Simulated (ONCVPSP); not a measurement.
**Pseudopotential generation for N: ONCV, PBEsol**

Task: generate the file, and judge it by its errors in other configurations, its logarithmic derivatives, its ghosts and its cutoff.

Program: ONCVPSP 4.0.1. Reference atom: PBEsol, scalar-relativistic, spherical and spin-unpolarised. All values are calculated.

**1. Settings**

The settings as typed:

```
element                 : nitrogen (N, Z = 7)
type                    : optimised norm-conserving Vanderbilt (ONCV)
frozen core             : [He]
valence charge          : 5
reference configuration : 2s2 2p3
partial waves           : 2s: rc 0.70 bohr, ncon 3, nbas 7, qcut 9.2 1/bohr, 2 projectors, debl 2.1 Ha; 2p: rc 1.45 bohr, ncon 4, nbas 8, qcut 12 1/bohr, 3 projectors, debl 0.7 Ha; d scattering state at 0.43 Ha: rc 1.15 bohr, ncon 3, nbas 7, qcut 9 1/bohr, 2 projectors, debl 3.1 Ha
local potential         : polynomial inside 0.60 bohr (lpopt 5, dvloc0 0 Ha)
core correction         : not asked for
```

The outer shells as boxes (Hund's rule for the drawing; the calculation is spin-unpolarised):

```
[He] core
2s [↑↓]
2p [↑ ][↑ ][↑ ]
```

The nodes and maxima of the atom's own shells, from an earlier all-electron run, set the scale for the radii.

All-electron outer shells of the reference configuration (PBEsol, scalar-relativistic, ld1.x):

| shell | level (eV) | outermost node (bohr) | outermost maximum (bohr) |
| --- | --- | --- | --- |
| 1s | -383.09 | – | 0.15 |
| 2s | -18.46 | 0.32 | 1.02 |
| 2p | -7.04 | – | 0.98 |

**2. Generation**

The input, N.dat:

```
# ATOM AND REFERENCE CONFIGURATION
# atsym  z   nc   nv     iexc    psfile
  N 7.00    1    2  -116133      upf
#
#   n    l    f
    1    0    2.00
    2    0    2.00
    2    1    3.00
#
# PSEUDOPOTENTIAL AND OPTIMIZATION
# lmax
    2
#
#   l,   rc,      ep,       ncon, nbas, qcut
    0    0.70    0.00    3    7    9.20
    1    1.45    0.00    4    8   12.00
    2    1.15    0.43    3    7    9.00
#
# LOCAL POTENTIAL
# lloc, lpopt,  rc(5),   dvloc0
    4    5    0.60    0.00
#
# VANDERBILT-KLEINMAN-BYLANDER PROJECTORs
# l, nproj, debl
    0    2    2.10
    1    3    0.70
    2    2    3.10
#
# MODEL CORE CHARGE
# icmod, fcfact, rcfact
    0    0.00    0.00
#
# LOG DERIVATIVE ANALYSIS
# epsh1, epsh2, depsh
   -2.00    5.00    0.02
#
# OUTPUT GRID
# rlmax, drl
    6.00    0.01
#
# TEST CONFIGURATIONS
# ncnf
    4
# nvcnf
#   n    l    f
    2
    2    0    2.00
    2    1    2.00
#
    2
    2    0    2.00
    2    1    1.00
#
    2
    2    0    2.00
    2    1    0.00
#
    2
    2    0    2.00
    2    1    2.50
#
```

Command:

```
oncvpsp.x < N.dat > N.out
```

Output in N.out (without the consistency checks and plot data):

```text
ONCVPSP  (Optimized Norm-Conservinng Vanderbilt PSeudopotential)
scalar-relativistic version 4.0.1

#   n    l    f        energy (Ha)
    1    0    2.00    -1.4078261E+01
    2    0    2.00    -6.7823740E-01
    2    1    3.00    -2.5857614E-01

Reference configufation results
  iterations    23
  all-electron total energy (Ha)   -5.42417131D+01

Begin loop to  construct optimized pseudo wave functions
and semi-local pseudopoentials for all angular momenta

   Wellstate for l =  0  n =  3
     eigenvalue =   1.4218
     asymptotic potential =   1.9218
     half-point radius =  2.2389

Calculating optimized projector #   1

 for l=   0

    Fraction of norm inside rc  0.113034
    Optimizing pswf for qcut=   9.21 a_B^-1,  ecut=  42.41 Ha
    Residual kinetic energy error=  3.08D-04 Ha

    Energy error per electron        Cutoff
         Ha          eV             Ha
         0.01000     0.27211       19.77
         0.00100     0.02721       29.90
         0.00010     0.00272      252.15
         0.00001     0.00027      443.38

Calculating optimized projector #   2

 for l=   0

    Fraction of norm inside rc  0.055550
    Optimizing pswf for qcut=   9.21 a_B^-1,  ecut=  42.41 Ha
    Residual kinetic energy error=  2.86D-03 Ha

    Energy error per electron        Cutoff
         Ha          eV             Ha
         0.01000     0.27211       19.20
         0.00100     0.02721       98.17
         0.00010     0.00272      363.11
         0.00001     0.00027      556.59

   Wellstate for l =  1  n =  3
     eigenvalue =   0.4414
     asymptotic potential =   0.9414
     half-point radius =  4.5960

   Wellstate for l =  1  n =  4
     eigenvalue =   1.1414
     asymptotic potential =   1.6414
     half-point radius =  4.8861

Calculating optimized projector #   1

 for l=   1

    Fraction of norm inside rc  0.575882
    Optimizing pswf for qcut=  11.99 a_B^-1,  ecut=  71.90 Ha
    Residual kinetic energy error=  9.94D-10 Ha

    Energy error per electron        Cutoff
         Ha          eV             Ha
         0.01000     0.27211       24.92
         0.00100     0.02721       35.14
         0.00010     0.00272       43.93
         0.00001     0.00027       51.19

Calculating optimized projector #   2

 for l=   1

    Fraction of norm inside rc  0.136984
    Optimizing pswf for qcut=  11.99 a_B^-1,  ecut=  71.90 Ha
    Residual kinetic energy error=  5.11D-10 Ha

    Energy error per electron        Cutoff
         Ha          eV             Ha
         0.01000     0.27211       21.71
         0.00100     0.02721       32.63
         0.00010     0.00272       42.32
         0.00001     0.00027       50.30

Calculating optimized projector #   3

 for l=   1

    Fraction of norm inside rc  0.086135
    Optimizing pswf for qcut=  11.99 a_B^-1,  ecut=  71.90 Ha
    Residual kinetic energy error=  1.52D-09 Ha

    Energy error per electron        Cutoff
         Ha          eV             Ha
         0.01000     0.27211       22.46
         0.00100     0.02721       33.73
         0.00010     0.00272       43.65
         0.00001     0.00027       51.83

   Wellstate for l =  2  n =  3
     eigenvalue =   0.4300
     asymptotic potential =   0.9300
     half-point radius =  5.5163

   Wellstate for l =  2  n =  4
     eigenvalue =   3.5300
     asymptotic potential =   4.0300
     half-point radius =  2.4186

Calculating optimized projector #   1

 for l=   2

    Fraction of norm inside rc  0.005505
    Optimizing pswf for qcut=   8.99 a_B^-1,  ecut=  40.42 Ha
    Residual kinetic energy error=  1.55D-07 Ha

    Energy error per electron        Cutoff
         Ha          eV             Ha
         0.01000     0.27211        2.44
         0.00100     0.02721        7.46
         0.00010     0.00272       16.17
         0.00001     0.00027       25.85

Calculating optimized projector #   2

 for l=   2

    Fraction of norm inside rc  0.152965
    Optimizing pswf for qcut=   8.99 a_B^-1,  ecut=  40.42 Ha
    Residual kinetic energy error=  3.18D-05 Ha

    Energy error per electron        Cutoff
         Ha          eV             Ha
         0.01000     0.27211       17.56
         0.00100     0.02721       28.04
         0.00010     0.00272       36.27
         0.00001     0.00027       46.88

Construct Vanderbilt / Kleinmman-Bylander projectors

B matrix Hermiticity error, ll=   0
   1   2    8.9264E-05

  Orthonormal projector coefficients  1.7692E+02  8.0090E+00

B matrix Hermiticity error, ll=   1
   1   2    2.4962E-05
   1   3   -4.6031E-05
   2   3    1.4525E-05

  Orthonormal projector coefficients  2.1497E+00 -1.8533E+00 -6.8613E-01

B matrix Hermiticity error, ll=   2
   1   2    1.7160E-05

  Orthonormal projector coefficients -2.6129E+00 -1.6801E+00

Pseudoatom total energy   -9.607319

Diagnostic tests using Vanderbilt-Kleinman-Bylander pseudopotentials
  1 or more projectors used as specified by nproj input data

   l    rcore       rmatch      e in        delta e   norm test  slope test

   0   0.7004018   0.7216675  -0.6782374  -0.0000984   0.9998885   1.0001261
   0   0.7004018   0.7216675   1.4217626   0.0011035   0.9998328   0.9998328

   1   1.4531180   1.4972378  -0.2585761  -0.0000010   1.0000304   1.0000477
   1   1.4531180   1.4972378   0.4414239  -0.0000012   1.0000803   1.0000803
   1   1.4531180   1.4972378   1.1414239   0.0000010   1.0001077   1.0001077

   2   1.1507464   1.1856856   0.4300000  -0.0000308   1.0000572   1.0000572
   2   1.1507464   1.1856856   3.5300000   0.0000307   1.0001546   1.0001546

 Testing for bound ghosts
   n   l    E NL Schr. Eq   E Basis Diag.   E Cutoff

   1   0       -0.678336       -0.384719    377.87

   2   1       -0.258577       -0.249373    186.72

 Testing for highly-localized positive-energy ghosts
       l    <radius>/rc     E Basis Diag.   E Cutoff

       0        0.841638       72.960004    377.87  WARNING - GHOST(+)

       0        0.765009      264.537455    377.87  WARNING - GHOST(+)

       0        0.999171      418.647464    377.87  WARNING - GHOST(+)

Test configuration 0

   n   l     f        eae           eps        diff
   1   0  2.0000  -14.07826094
   2   0  2.0000   -0.67823740   -0.67833578   -9.84D-05
   2   1  3.0000   -0.25857614   -0.25857719   -1.05D-06

    Total energies and differences
      AE_ref= -5.42417131D+01  AE_tst= -5.42417131D+01  dif=  0.00D+00
      PS_ref= -9.60731861D+00  PS_tst= -9.60731861D+00  dif=  5.33D-15
      PSP excitation error= -5.33D-15

Test configuration 1

   n   l     f        eae           eps        diff
   1   0  2.0000  -14.70031204
   2   0  2.0000   -1.18720198   -1.18717774    2.42D-05
   2   1  2.0000   -0.75697434   -0.75622724    7.47D-04

    Total energies and differences
      AE_ref= -5.42417131D+01  AE_tst= -5.37448299D+01  dif=  4.97D-01
      PS_ref= -9.60731861D+00  PS_tst= -9.11066218D+00  dif=  4.97D-01
      PSP excitation error=  2.27D-04

Test configuration 2

   n   l     f        eae           eps        diff
   1   0  2.0000  -15.51414266
   2   0  2.0000   -1.79931263   -1.79749115    1.82D-03
   2   1  1.0000   -1.37310305   -1.36849664    4.61D-03

    Total energies and differences
      AE_ref= -5.42417131D+01  AE_tst= -5.26887532D+01  dif=  1.55D+00
      PS_ref= -9.60731861D+00  PS_tst= -8.05680853D+00  dif=  1.55D+00
      PSP excitation error=  2.45D-03

Test configuration 3

   n   l     f        eae           eps        diff
   1   0  2.0000  -16.50284249
   2   0  2.0000   -2.49361961   -2.48445431    9.17D-03

    Total energies and differences
      AE_ref= -5.42417131D+01  AE_tst= -5.09657752D+01  dif=  3.28D+00
      PS_ref= -9.60731861D+00  PS_tst= -6.34383432D+00  dif=  3.26D+00
      PSP excitation error=  1.25D-02

Test configuration 4

   n   l     f        eae           eps        diff
   1   0  2.0000  -14.36376756
   2   0  2.0000   -0.91801631   -0.91814286   -1.27D-04
   2   1  2.5000   -0.49148494   -0.49130417    1.81D-04

    Total energies and differences
      AE_ref= -5.42417131D+01  AE_tst= -5.40556603D+01  dif=  1.86D-01
      PS_ref= -9.60731861D+00  PS_tst= -9.42129264D+00  dif=  1.86D-01
      PSP excitation error=  2.68D-05
```

Run time: 3.2 s. Hardware: 1 thread of Intel Xeon Platinum 8488C, shared host.

All-electron and pseudo partial waves u(r) = r·R(r), from the program's wave files:

```csv
r (bohr),2s AE,2s PS,2p AE,2p PS
0.072,-0.3433,0.0435,0.0413,0.0206
0.145,-0.3748,0.0947,0.1323,0.0804
0.217,-0.2575,0.1556,0.2385,0.1697
0.290,-0.0776,0.2292,0.3457,0.2790
0.362,0.1131,0.3146,0.4425,0.3924
0.435,0.2955,0.4116,0.5279,0.5013
0.507,0.4535,0.5098,0.5987,0.5942
0.580,0.5871,0.6050,0.6572,0.6689
0.652,0.6921,0.6937,0.7022,0.7223
0.725,0.7727,0.7728,0.7360,0.7579
0.798,0.8301,0.8302,0.7592,0.7783
0.870,0.8667,0.8668,0.7730,0.7873
0.942,0.8868,0.8868,0.7792,0.7885
1.015,0.8930,0.8930,0.7789,0.7841
1.088,0.8877,0.8878,0.7732,0.7757
1.160,0.8737,0.8737,0.7633,0.7642
1.232,0.8527,0.8527,0.7500,0.7502
1.305,0.8262,0.8262,0.7337,0.7337
1.378,0.7958,0.7958,0.7153,0.7153
1.450,0.7631,0.7631,0.6956,0.6956
1.522,0.7288,0.7288,0.6747,0.6747
1.595,0.6930,0.6930,0.6527,0.6527
1.668,0.6568,0.6568,0.6303,0.6303
1.740,0.6213,0.6213,0.6079,0.6079
1.812,0.5863,0.5863,0.5854,0.5854
1.885,0.5517,0.5517,0.5628,0.5628
```

**3. The configuration tests of the same run**

Energies count from the reference configuration 2s2 2p3; the error is all-electron less pseudo.

| valence configuration | charge | ΔE all-electron (eV) | error AE − PS (meV) |
| --- | --- | --- | --- |
| 2s2 2p2 | +1 | 13.521 | +6.2 |
| 2s2 2p1 | +2 | 42.258 | +67 |
| 2s2 2p0 | +3 | 89.144 | +340 |
| 2s2 2p2.5 | +0.5 | 5.063 | +0.7 |

**4. Logarithmic derivatives**

Taken from the files of the generation run. The phase is arctan(r·R′/R) of the radial function R, unwrapped, with energies in Ha. A pole is an energy at which the radial function vanishes at the test radius. The pseudo phase is shifted by a multiple of π to meet the all-electron one at the reference energy. Levels narrower than the energy grid can be missing from the poles. The last column is the largest difference on the grid between −0.5 and +0.5 Ha.

| channel | radius (bohr) | reference (Ha) | poles AE | poles PS | window around the reference with phases within 0.05 rad (Ha) | largest difference near zero (rad) |
| --- | --- | --- | --- | --- | --- | --- |
| s | 0.71 | -0.68 | none | none | the whole range | 0.000 |
| p | 1.47 | -0.26 | 0.84 | 0.84 | the whole range | 0.000 |
| d | 1.16 | 0.43 | none | none | the whole range | 0.000 |

Phases (rad) along the scan:

```csv
E (Ha),s AE,s PS,p AE,p PS
-1.98,0.300,0.299,0.937,0.937
-1.62,0.209,0.208,0.778,0.778
-1.26,0.112,0.111,0.495,0.495
-0.90,0.010,0.010,-0.018,-0.018
-0.54,-0.094,-0.095,-0.656,-0.656
-0.18,-0.200,-0.200,-1.089,-1.089
0.18,-0.303,-0.303,-1.330,-1.330
0.54,-0.403,-0.403,-1.479,-1.479
0.90,-0.498,-0.498,-1.586,-1.586
1.26,-0.587,-0.586,-1.677,-1.677
1.62,-0.668,-0.668,-1.765,-1.765
1.98,-0.743,-0.743,-1.866,-1.866
2.34,-0.811,-0.811,-1.999,-1.999
2.70,-0.873,-0.873,-2.203,-2.203
3.06,-0.929,-0.929,-2.556,-2.555
3.42,-0.979,-0.980,-3.128,-3.128
3.78,-1.025,-1.026,-3.702,-3.701
4.14,-1.066,-1.067,-4.052,-4.051
4.50,-1.104,-1.105,-4.247,-4.247
4.86,-1.138,-1.141,-4.366,-4.366
```

**5. Convergence and ghost test**

Read off the output, the cutoffs (Ha) at which the residual kinetic energy of the hardest occupied pseudo-wave falls to 1 and 0.1 mHa per electron: 35 Ha and 252 Ha.

The program's own ghost test: no bound ghost flagged; GHOST(+) flagged for s at 1985.3 eV, s at 7198.4 eV, s at 11392.0 eV.

Cutoff (Ha) at which the first wave of each channel reaches a given error (Ha per electron):

```csv
error,s,p,d
1.0e-02,19.8,24.9,2.4
3.2e-03,24.7,30.3,4.4
1.0e-03,29.9,35.1,7.5
3.2e-04,39.6,39.7,11.4
1.0e-04,252.1,43.9,16.2
3.2e-05,308.9,47.7,21.1
1.0e-05,443.4,51.2,25.9
```

**6. Summary of results**

| quantity | value |
| --- | --- |
| cutoffs for 1 and 0.1 mHa per electron, occupied waves | 35 Ha and 252 Ha |
| bound ghosts | none found |
| GHOST(+) flags | s at 1985 eV, s at 7198 eV (1 near or above the test basis's cutoff) |
| largest test error (AE − PS) | +340 meV, for 2s2 2p0 |
| largest phase difference near zero energy, channels read | 0.000 rad |

**Reading.** The worst unpolarised test, 2s2 2p0, is off by 340 meV on 89.1 eV; by total energies transferability rates as poor. That test lies far up in energy; among those under 40 eV, nearer to bonding, the largest error is 6.2 meV. The potential is hard: the looser tolerance needs 35 Ha. The tighter tolerance needs 252 Ha, and converged work needs a cutoff nearer that. At the looser tolerance the 2p wave is the slowest; 2s needs 30 Ha. No bound ghost shows below the valence levels. Near zero energy the phases of the channels with partial waves agree within 0.001 rad. The program also flags highly localised states, GHOST(+) (s). These are tests on the free atom; a crystal test is still owed.
